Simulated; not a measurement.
# GaP (P6_3mc): scan of the energy under strain from a Python script

What does a strain cost in GaP (P6_3mc)? A script is to give a scan of the energy under strain; the system is GaP (P6_3mc).

Program: the Python package of the program. Level of theory: DFT r2SCAN, plane waves, PAW. These are calculated values, not measurements.

### 1 The system

The structure is hexagonal, space group P6_3mc (No. 186). Conventional cell: a = 3.842 Å, b = 3.842 Å, c = 6.333 Å, α = 90.00°, β = 90.00°, γ = 120.00°. Ga (site symmetry 3m) has 4 P at 2.36 to 2.37 Å as nearest neighbours. Around P (site symmetry 3m) lie 4 Ga at 2.36 to 2.37 Å.

No structure file is read: the coordinates are typed or built in the script.

### 2 Script

Contents of gap.py:

```python
'''Energy of GaP under uniaxial strain, ions carried with the cell.'''

import warnings

import dft as az
import matplotlib.pyplot as plt
import numpy as np

vectors0 = np.array([
    [3.841719, 0.0, 0.0],
    [-1.920859, 3.327026, 0.0],
    [0.0, 0.0, 6.332933],
])
sites = [
    ('Ga', (2 / 3, 1 / 3, 0.500054)),
    ('Ga', (1 / 3, 2 / 3, 5.4e-05)),
    ('P', (2 / 3, 1 / 3, 0.873946)),
    ('P', (1 / 3, 2 / 3, 0.373946)),
]


def build(cell):
    crystal = az.Crystal(lattice=az.Lattice.of(cell))
    for symbol, position in sites:
        crystal = crystal.atom(symbol, position)
    return crystal

warnings.simplefilter('ignore', az.DeckWarning)

# clamped ions: the fractional positions stay as typed
values = np.linspace(-0.01, 0.01, 5)
energies = []
for d in values:
    strain = np.diag([0, 0, d])
    cell = vectors0 @ (np.eye(3) + strain)
    calculation = (
        build(cell).calculation()
        .functional('r2SCAN')
        .pseudopotentials('paw')
        .occupations('gaussian', width=0.05)
        .basis(520)
        .kpoints(6, 6, 4)
    )
    data = calculation.run(threads=1, backend='cpu').report
    energies.append(data['free_energy_ev'] / len(sites))
    print(f'd = {d:+.4f}  F = {energies[-1]:.5f} eV/atom')
energies = np.array(energies)

for value, e in zip(values, energies):
    print(f'strain {value:7.3f}   E - Emin = {1000 * (e - energies.min()):9.3f} meV/atom')
plt.figure(figsize=(4.5, 3))
plt.plot(values, 1000 * (energies - energies.min()), 'o-')
plt.xlabel('strain')
plt.ylabel('meV/atom')
plt.tight_layout()
plt.savefig('strain.png', dpi=100)
curvature = 2 * np.polyfit(values, energies, 3)[1]
volume = abs(np.linalg.det(vectors0)) / len(sites)
print(f'd2E/dd2 over the volume: {curvature / volume * 160.21766:.1f} GPa')
```

### 3 The input behind the calls

The package turns the script's settings into the engine's input (first run):

```yaml
crystal:
  lattice:
    - [3.841719, 0.0, 0.0]
    - [-1.920859, 3.327026, 0.0]
    - [0.0, 0.0, 6.2696036699999995]
  atoms:
    - { symbol: Ga, position: [0.6666666666666666, 0.3333333333333333, 0.500054] }
    - { symbol: Ga, position: [0.3333333333333333, 0.6666666666666666, 5.4e-05] }
    - { symbol: P, position: [0.6666666666666666, 0.3333333333333333, 0.873946] }
    - { symbol: P, position: [0.3333333333333333, 0.6666666666666666, 0.373946] }
basis:
  ecutwfc: 520.0
kpoints:
  mp_grid:
    grid: [6, 6, 4]
hamiltonian:
  xc: r2scan
  pseudopotentials:
    kind: paw
scf:
  occupations:
    method: gaussian
    width: 0.05
```

### 4 The run

Launch:

```console
python gap.py
```

The program printed:

```text
d = -0.0100  F = -2275.22759 eV/atom
d = -0.0050  F = -2275.22872 eV/atom
d = +0.0000  F = -2275.22912 eV/atom
d = +0.0050  F = -2275.22881 eV/atom
d = +0.0100  F = -2275.22782 eV/atom
strain  -0.010   E - Emin =     1.536 meV/atom
strain  -0.005   E - Emin =     0.397 meV/atom
strain   0.000   E - Emin =     0.000 meV/atom
strain   0.005   E - Emin =     0.313 meV/atom
strain   0.010   E - Emin =     1.301 meV/atom
d2E/dd2 over the volume: 224.6 GPa
```

Run time: 36 s. Hardware: 1 thread of Arm Neoverse V1, shared host; peak memory 0.53 GiB.

### 5 Inputs of later runs

The engine's inputs for some of the other runs:

Run 3, against run 1:

```diff
@@ -5 +5 @@
-    - [0.0, 0.0, 6.2696036699999995]
+    - [0.0, 0.0, 6.332933]
```

Run 4, against run 1:

```diff
@@ -5 +5 @@
-    - [0.0, 0.0, 6.2696036699999995]
+    - [0.0, 0.0, 6.364597664999999]
```

Run 5, against run 1:

```diff
@@ -5 +5 @@
-    - [0.0, 0.0, 6.2696036699999995]
+    - [0.0, 0.0, 6.39626233]
```

### 6 What each run gave

The 5 runs, in the order started:

| run | strain | energy from run 3 (meV/atom) | SCF cycles | CPU time (s) |
| --- | --- | --- | --- | --- |
| 1 | -0.010 | 1.54 | 6 | 6.9 |
| 2 | -0.005 | 0.40 | 6 | 6.7 |
| 3 | 0.000 | 0.00 | 6 | 6.8 |
| 4 | 0.005 | 0.31 | 6 | 6.8 |
| 5 | 0.010 | 1.30 | 6 | 6.8 |

### 7 Results

| quantity | value |
| --- | --- |
| curvature under the strain | 224.6 GPa |
| runs compared | 5 |
| range of energy | 1.54 meV/atom |
| lowest point, strain | 0.000 |

Against the unstrained cell the energy per atom changes by +1.54 meV at one end of the scan and +1.30 meV at the other, and its second derivative over the volume is 224.6 GPa. Reading the output:
- The curvature belongs to this strain pattern and to the cell's stress; it equals a single elastic constant only for simple patterns.
- The structure comes from a database of computed cells and needn't be a stable or known phase.
- The ions keep their fractional positions (clamped ions).
